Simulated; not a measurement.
# CH7AlFNSi: energies of removing a hydrogen in Python

Wanted for CH7AlFNSi: energies of removing a hydrogen. SMILES: [F][AlH][NH]C[SiH3].

Program: an electronic-structure code, driven from Python. Level of theory: r2SCAN0/def2-SVP. These are calculated values, not measurements.

## Step 1: Starting point

Bond lengths: F1–Al2 1.740 Å, Al2–N3 1.910 Å, N3–C4 1.468 Å, C4–Si5 1.862 Å, Al2–H6 1.610 Å, N3–H7 1.108 Å, C4–H8 1.098 Å, C4–H9 1.156 Å, Si5–H10 1.430 Å, Si5–H11 1.476 Å, Si5–H12 1.458 Å. Angles (14 of 18 angles, heavy atoms first): F1–Al2–N3 118.1°, Al2–N3–C4 112.4°, N3–C4–Si5 111.2°, F1–Al2–H6 120.7°, N3–Al2–H6 121.1°, Al2–N3–H7 105.4°, C4–N3–H7 103.5°, N3–C4–H8 113.6°, N3–C4–H9 102.6°, Si5–C4–H8 111.8°, Si5–C4–H9 107.2°, C4–Si5–H10 109.4°, C4–Si5–H11 106.3°, C4–Si5–H12 110.7°.

Input file ch7alfnsi.xyz:

```xyz
12

F    -2.70850    1.88070    0.97700
Al   -1.09130    1.57360    1.54210
N    -0.19610    0.01110    0.90530
C     0.08020    0.07240   -0.53500
Si    0.80170   -1.52960   -1.15010
H    -0.36810    2.59030    2.55930
H     0.81160    0.04080    1.36430
H     0.69250    0.93500   -0.82960
H    -0.97740    0.16950   -0.99160
H     0.95600   -1.46620   -2.57010
H     2.11040   -1.67660   -0.48380
H    -0.03380   -2.65630   -0.75370
```

## Step 2: Script

Contents of bde_ch7alfnsi.py:

```python
"""Cost of removing each kind of hydrogen from CH7AlFNSi, fragments frozen."""

import logging
import sys

import dft as az

logging.basicConfig(stream=sys.stdout, format="%(levelname)s %(message)s")
log = logging.getLogger("run")
log.setLevel(logging.INFO)


def total_energy(molecule, charge=0, unpaired=0):
    calc = molecule.calculation().basis(gaussian="def2-SVP").functional("r2scan0")
    if charge:
        calc = calc.charge(charge)
    if unpaired:
        calc = calc.spin("collinear", total=unpaired)
    return calc.run(threads=1).report["free_energy_ev"]

def without(molecule, index):
    rest = az.Crystal.molecule()
    for i, site in enumerate(molecule.cartesian_sites):
        if i != index:
            rest = rest.atom(site.symbol, site.position_ang)
    return rest


def main() -> None:
    ch7alfnsi = az.Crystal.molecule_from_extxyz("ch7alfnsi.xyz")

    whole = total_energy(ch7alfnsi, 0)
    hydrogen = total_energy(az.Crystal.molecule().atom("H", (0, 0, 0)), 0, 1)
    log.info(f"E(molecule) = {whole:.5f} eV, E(H) = {hydrogen:.5f} eV")
    for index in [5, 6, 8]:
        radical = total_energy(without(ch7alfnsi, index), 0, 1)
        log.info(f"H{index}: homolysis {23.060548 * (radical + hydrogen - whole):.1f} kcal/mol")


if __name__ == "__main__":
    main()
```

## Step 3: What the engine is handed

The package turns the script's settings into the engine's input (first run):

```yaml
crystal:
  periodic: [false, false, false]
  atoms:
    - { symbol: F, position_ang: [-2.7085, 1.8807, 0.977] }
    - { symbol: Al, position_ang: [-1.0913, 1.5736, 1.5421] }
    - { symbol: "N", position_ang: [-0.1961, 0.0111, 0.9053] }
    - { symbol: C, position_ang: [0.0802, 0.0724, -0.535] }
    - { symbol: Si, position_ang: [0.8017, -1.5296, -1.1501] }
    - { symbol: H, position_ang: [-0.3681, 2.5903, 2.5593] }
    - { symbol: H, position_ang: [0.8116, 0.0408, 1.3643] }
    - { symbol: H, position_ang: [0.6925, 0.935, -0.8296] }
    - { symbol: H, position_ang: [-0.9774, 0.1695, -0.9916] }
    - { symbol: H, position_ang: [0.956, -1.4662, -2.5701] }
    - { symbol: H, position_ang: [2.1104, -1.6766, -0.4838] }
    - { symbol: H, position_ang: [-0.0338, -2.6563, -0.7537] }
basis:
  gaussian:
    orbitals: def2-SVP
hamiltonian:
  xc: r2scan0
```

## Step 4: The run

Launch:

```console
$ python bde_ch7alfnsi.py
```

The program printed:

```text
INFO E(molecule) = -19820.25084 eV, E(H) = -13.58464 eV
INFO H5: homolysis 82.5 kcal/mol
INFO H6: homolysis 100.7 kcal/mol
INFO H8: homolysis 101.4 kcal/mol
```

Run time: 75 s. Hardware: 1 thread of Arm Neoverse V1, shared host; peak memory 0.44 GiB.

## Step 5: Inputs of later runs

The engine's inputs for some of the other runs:

Run 2, against run 1:

```diff
@@ -4,12 +4 @@
-    - { symbol: F, position_ang: [-2.7085, 1.8807, 0.977] }
-    - { symbol: Al, position_ang: [-1.0913, 1.5736, 1.5421] }
-    - { symbol: "N", position_ang: [-0.1961, 0.0111, 0.9053] }
-    - { symbol: C, position_ang: [0.0802, 0.0724, -0.535] }
-    - { symbol: Si, position_ang: [0.8017, -1.5296, -1.1501] }
-    - { symbol: H, position_ang: [-0.3681, 2.5903, 2.5593] }
-    - { symbol: H, position_ang: [0.8116, 0.0408, 1.3643] }
-    - { symbol: H, position_ang: [0.6925, 0.935, -0.8296] }
-    - { symbol: H, position_ang: [-0.9774, 0.1695, -0.9916] }
-    - { symbol: H, position_ang: [0.956, -1.4662, -2.5701] }
-    - { symbol: H, position_ang: [2.1104, -1.6766, -0.4838] }
-    - { symbol: H, position_ang: [-0.0338, -2.6563, -0.7537] }
+    - { symbol: H, position_ang: [0.0, 0.0, 0.0] }
@@ -20,0 +10,3 @@
+magnetization:
+  spin_polarized: true
+  initial_magnetization: 1.0
```

Run 3, against run 1:

```diff
@@ -9 +8,0 @@
-    - { symbol: H, position_ang: [-0.3681, 2.5903, 2.5593] }
@@ -20,0 +20,3 @@
+magnetization:
+  spin_polarized: true
+  initial_magnetization: 1.0
```

Run 4, against run 1:

```diff
@@ -10 +9,0 @@
-    - { symbol: H, position_ang: [0.8116, 0.0408, 1.3643] }
@@ -20,0 +20,3 @@
+magnetization:
+  spin_polarized: true
+  initial_magnetization: 1.0
```

## Step 6: What the script built

Run 5 starts from these 11 atoms:

```xyz
11

F    -2.708    1.881    0.977
Al   -1.091    1.574    1.542
N    -0.196    0.011    0.905
C     0.080    0.072   -0.535
Si    0.802   -1.530   -1.150
H    -0.368    2.590    2.559
H     0.812    0.041    1.364
H     0.693    0.935   -0.830
H     0.956   -1.466   -2.570
H     2.110   -1.677   -0.484
H    -0.034   -2.656   -0.754
```

## Step 7: The engine's runs

One row for each of the 5 runs:

```
run     system  unpaired or total moment  energy (eV)  <S²>  SCF cycles  CPU time (s)
  1  CH7AlFNSi                   not set  -19820.2508  0.00          16           8.7
  2          H                         1     -13.5846  0.75           6           0.3
  3  CH6AlFNSi                         1  -19803.0895  0.76          24            19
  4  CH6AlFNSi                         1  -19802.3015  0.76          39            29
  5  CH6AlFNSi                         1  -19802.2698  0.76          21            17
```

Totals carry meaning only in balanced differences at one level of theory.

## Step 8: Results

```
                                              quantity                               value
weakest bond to hydrogen among those tried (homolysis)  H5 (counted from 0), 82.5 kcal/mol
                                         runs compared                                   5
```

What this shows: The fragments aren't relaxed and zero-point energy is left out, so these aren't bond dissociation enthalpies. All 5 runs converged, in 6 to 39 cycles. The geometry is a force-field or estimated start, not a minimum of this method, and the basis set is short of its limit. All parts are taken at fixed geometry, without zero-point energy.
